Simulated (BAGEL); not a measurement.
# CH2ClNSi (SMILES N#C[SiH2]Cl), step by step

Wanted: a single-point energy (HF/6-31G*), then the energy (NEVPT2(2,2)/6-31G*), then the energy (CASPT2(2,2)/6-31G*) of CH2ClNSi. 

Program for the calculation: BAGEL 1.2.2.

1 further run of the same task is left out (set aside as unsound or not needed).

### 1 The molecule

The species is CH2ClNSi (6 atoms), meant as a singlet with charge 0. As SMILES, `N#C[SiH2]Cl`. One bond was lengthened or shortened from a relaxed shape.

Bond lengths: N1–C2 1.152 Å, C2–Si3 1.568 Å, Si3–Cl4 2.034 Å, Si3–H5 1.475 Å, Si3–H6 1.475 Å. Angles: N1–C2–Si3 179.0°, C2–Si3–Cl4 108.3°, C2–Si3–H5 107.7°, C2–Si3–H6 107.7°, Cl4–Si3–H5 110.1°, Cl4–Si3–H6 110.1°, H5–Si3–H6 112.8°.

### 2 A single-point energy at HF/6-31G(d) (density fitting with svp-jkfit, spherical functions) (run 1)

File job.json:

```json
{ "bagel" : [

{
  "title" : "molecule",
  "basis" : "6-31gs.json",
  "df_basis" : "svp-jkfit",
  "angstrom" : false,
  "geometry" : [
    { "atom" : "N", "xyz" : [     1.22609966,    -3.64984160,     1.46656542 ] },
    { "atom" : "C", "xyz" : [     0.64614272,    -1.69548685,     0.70500579 ] },
    { "atom" : "Si", "xyz" : [    -0.09902165,     0.98511423,    -0.31596221 ] },
    { "atom" : "Cl", "xyz" : [    -3.57309416,     0.73396963,    -1.94320537 ] },
    { "atom" : "H", "xyz" : [     1.79883030,     1.72437509,    -2.21834950 ] },
    { "atom" : "H", "xyz" : [    -0.18273652,     2.72687480,     1.85797873 ] }
  ]
},

{ "title" : "hf" },

{ "title" : "print", "file" : "orbitals.molden", "orbitals" : true }

]}
```

The basis set 6-31G* is read from a file made from the Basis Set Exchange's data (not shown).

Launch:

```
BAGEL_NUM_THREADS=1 BAGEL job.json > job.out
```

The log of the run:

```text
* using 1 threads per process

  ===============================================================
  ===============================================================

  *** Geometry ***

  { "atom" : "N", "xyz" : [      1.226100,     -3.649842,      1.466565 ] },
  { "atom" : "C", "xyz" : [      0.646143,     -1.695487,      0.705006 ] },
  { "atom" : "Si", "xyz" : [     -0.099022,      0.985114,     -0.315962 ] },
  { "atom" : "Cl", "xyz" : [     -3.573094,      0.733970,     -1.943205 ] },
  { "atom" : "H", "xyz" : [      1.798830,      1.724375,     -2.218349 ] },
  { "atom" : "H", "xyz" : [     -0.182737,      2.726875,      1.857979 ] },

  Number of auxiliary basis functions:      444

  Since a DF basis is specified, we compute 2- and 3-index integrals:
    o Being stored without compression. Storage requirement is 0.016 GB

  Number of basis functions:       68
  Number of electrons      :       46

    * METHOD: MOLECULE                             0.15

  *** RHF ***

  === Nuclear Repulsion ===
   184.4357442248

      * DIIS with orbital gradients will be used.

  === RHF iteration (6-31gs.json) ===
      0       -841.68202907          0.02230818           0.04
      1       -841.74810424          0.02158157           0.03
      2       -841.86998733          0.00201213           0.03
      3       -841.87211136          0.00064696           0.03
      4       -841.87230698          0.00010894           0.03
      5       -841.87231589          0.00003397           0.03
      6       -841.87231648          0.00000798           0.03
      7       -841.87231651          0.00000215           0.03
      8       -841.87231651          0.00000112           0.03
      9       -841.87231652          0.00000034           0.03
     10       -841.87231652          0.00000016           0.03
     11       -841.87231652          0.00000006           0.03
     12       -841.87231652          0.00000003           0.03
     13       -841.87231652          0.00000001           0.03
     14       -841.87231652          0.00000001           0.03
    * SCF iteration converged.

    * Permanent dipole moment:
           (   -0.350711,    -0.790231,     0.023312) a.u.

    * METHOD: HF                                   0.63

    * METHOD: PRINT                                0.01

  ===============================================================
```

Wall time 0.96 s (1 thread of Arm Neoverse V2, shared host); peak memory 0.093 GiB.

### 3 A single-point energy at NEVPT2(2,2)/6-31G(d) (density fitting with svp-jkfit, spherical functions) (run 2)

File job.json:

```json
{ "bagel" : [

{
  "title" : "molecule",
  "basis" : "6-31gs.json",
  "df_basis" : "svp-jkfit",
  "angstrom" : false,
  "geometry" : [
    { "atom" : "N", "xyz" : [  1.22609966, -3.64984160,  1.46656542 ] },
    { "atom" : "C", "xyz" : [  0.64614272, -1.69548685,  0.70500579 ] },
    { "atom" : "Si", "xyz" : [ -0.09902165,  0.98511423, -0.31596221 ] },
    { "atom" : "Cl", "xyz" : [ -3.57309416,  0.73396963, -1.94320537 ] },
    { "atom" : "H", "xyz" : [  1.79883030,  1.72437509, -2.21834950 ] },
    { "atom" : "H", "xyz" : [ -0.18273652,  2.72687480,  1.85797873 ] }
  ]
},
{
  "title" : "hf"
},
{
  "title" : "nevpt2",
  "nstate" : 1,
  "nact" : 2,
  "nclosed" : 22,
  "active" : [15, 26],
  "maxiter" : 200,
  "natocc" : true,
  "ncore" : 12
},
{
  "title" : "print",
  "file" : "orbitals.molden",
  "orbitals" : true
}

]}
```

The basis set 6-31G* is read from a file made from the Basis Set Exchange's data (not shown).

Launch:

```
BAGEL_NUM_THREADS=1 BAGEL job.json > job.out
```

The log of the run:

```text
* using 1 threads per process

  ===============================================================
  ===============================================================

  *** Geometry ***

  { "atom" : "N", "xyz" : [      1.226100,     -3.649842,      1.466565 ] },
  { "atom" : "C", "xyz" : [      0.646143,     -1.695487,      0.705006 ] },
  { "atom" : "Si", "xyz" : [     -0.099022,      0.985114,     -0.315962 ] },
  { "atom" : "Cl", "xyz" : [     -3.573094,      0.733970,     -1.943205 ] },
  { "atom" : "H", "xyz" : [      1.798830,      1.724375,     -2.218349 ] },
  { "atom" : "H", "xyz" : [     -0.182737,      2.726875,      1.857979 ] },

  Number of auxiliary basis functions:      444

[... 21 lines left out ...]
    * SCF iteration converged.
[... 1 line left out ...]
    * Permanent dipole moment:
[... 28 lines left out ...]
    * Second-order optimization converged. *

     guess   0:   closed 1.                   open ..

  === FCI iteration ===

      0  0      -841.87158815     7.84e-02      0.00
      1  0      -841.90164681     1.66e-03      0.00
      2  0 *    -841.90166632     7.77e-16      0.00

     * ci vector, state   0, <S^2> = 0.0000
       2.     0.9820808801
       .2    -0.1884599294

  === DF-NEVPT2 calculation ===

    * 3-index integral transformation done
    * assembly done

      NEVPT2 correlation energy:   -0.4487065174      0.07

          (+0)     -0.3252973394
          (+0)'    -0.0581715905
          (+1)     -0.0121190177
          (+1)'    -0.0000000000
          (+2)     -0.0019691981
          (-1)     -0.0466364327
          (-1)'     0.0000000000
          (-2)     -0.0045129388

      NEVPT2 total energy:       -842.3503728418

    * METHOD: NEVPT2                               3.99

    * METHOD: PRINT                                0.01

  ===============================================================
```

Wall time 5.1 s (1 thread of Arm Neoverse V2, shared host); peak memory 0.14 GiB.

### 4 A single-point energy at CASPT2(2,2)/6-31G(d) (density fitting with svp-jkfit, spherical functions) (run 3)

File caspt2.json:

```json
{ "bagel": [

{
  "title": "molecule",
  "basis": "6-31gs.json",
  "df_basis": "svp-jkfit",
  "angstrom": "false",
  "geometry": [
    { "atom": "N", "xyz": [  1.22609966, -3.64984160,  1.46656542 ] },
    { "atom": "C", "xyz": [  0.64614272, -1.69548685,  0.70500579 ] },
    { "atom": "Si", "xyz": [ -0.09902165,  0.98511423, -0.31596221 ] },
    { "atom": "Cl", "xyz": [ -3.57309416,  0.73396963, -1.94320537 ] },
    { "atom": "H", "xyz": [  1.79883030,  1.72437509, -2.21834950 ] },
    { "atom": "H", "xyz": [ -0.18273652,  2.72687480,  1.85797873 ] }
  ]
},
{ "title": "hf" },
{ "title": "casscf", "nstate": 1, "nact": 2, "nclosed": 22, "active": [15, 26], "maxiter": 200, "natocc": "true" },
{ "title": "print", "file": "orbitals.molden", "orbitals": "true" },
{ "title": "smith", "method": "caspt2", "ms": "true", "xms": "true", "sssr": "true", "shift": 0.2, "shift_imag": "true", "ncore": 12 }

]}
```

The basis set 6-31G* is read from a file made from the Basis Set Exchange's data (not shown).

Launch:

```
BAGEL_NUM_THREADS=1 BAGEL caspt2.json > caspt2.out
```

The log of the run:

```text
* using 1 threads per process

  ===============================================================
  ===============================================================

  *** Geometry ***

  { "atom" : "N", "xyz" : [      1.226100,     -3.649842,      1.466565 ] },
  { "atom" : "C", "xyz" : [      0.646143,     -1.695487,      0.705006 ] },
  { "atom" : "Si", "xyz" : [     -0.099022,      0.985114,     -0.315962 ] },
  { "atom" : "Cl", "xyz" : [     -3.573094,      0.733970,     -1.943205 ] },
  { "atom" : "H", "xyz" : [      1.798830,      1.724375,     -2.218349 ] },
  { "atom" : "H", "xyz" : [     -0.182737,      2.726875,      1.857979 ] },

  Number of auxiliary basis functions:      444

[... 21 lines left out ...]
    * SCF iteration converged.
[... 1 line left out ...]
    * Permanent dipole moment:
[... 27 lines left out ...]
    * Second-order optimization converged. *
[... 9 lines left out ...]
     * ci vector, state   0, <S^2> = 0.0000
[... 16 lines left out ...]
    * Zeroth order energy : state  0       -0.9589816682
[... 4 lines left out ...]
       #      aibj      arbs      arbi      airj      risj      airs      arst      rist         Etot      error   time
[... 2 lines left out ...]
       0  -0.32370  -0.00534  -0.04602  -0.01278  -0.00264  -0.05159   0.00000  -0.00000   -0.4420726  0.0019500   0.03
       1  -0.32387  -0.00535  -0.04608  -0.01291  -0.00274  -0.05236  -0.00000  -0.00000   -0.4433140  0.0002488   0.02
       2  -0.32388  -0.00535  -0.04605  -0.01291  -0.00274  -0.05240  -0.00000   0.00000   -0.4433402  0.0000334   0.02
       3  -0.32388  -0.00535  -0.04605  -0.01291  -0.00274  -0.05240  -0.00000   0.00000   -0.4433405  0.0000050   0.03
       4  -0.32388  -0.00535  -0.04605  -0.01291  -0.00274  -0.05240   0.00000   0.00000   -0.4433405  0.0000008   0.03

      ------------------------------------------------------------------------------------------------------------------

    * CASPT2 energy : state  0     -842.3479101152
        w/o shift correction       -842.3450068331
        reference weight              0.8580561890

    * METHOD: SMITH                                0.22

  ===============================================================
```

Run time: 5.1 s. Hardware: 1 thread of Arm Neoverse V2, shared host; peak memory 0.15 GiB.

### 5 Results

| quantity | value |
| --- | --- |
| run 1, HF/6-31G*: total energy | -841.87232 Eh |
| run 1, HF/6-31G*: dipole moment | 2.20 D |
| run 1, HF/6-31G*: HOMO energy | -12.65 eV |
| run 1, HF/6-31G*: LUMO energy | 2.08 eV |
| run 1, HF/6-31G*: HOMO–LUMO gap | 14.73 eV |
| run 2, NEVPT2(2,2)/6-31G*: total energy | -842.35037 Eh |
| run 3, CASPT2(2,2)/6-31G*: total energy | -842.34791 Eh |
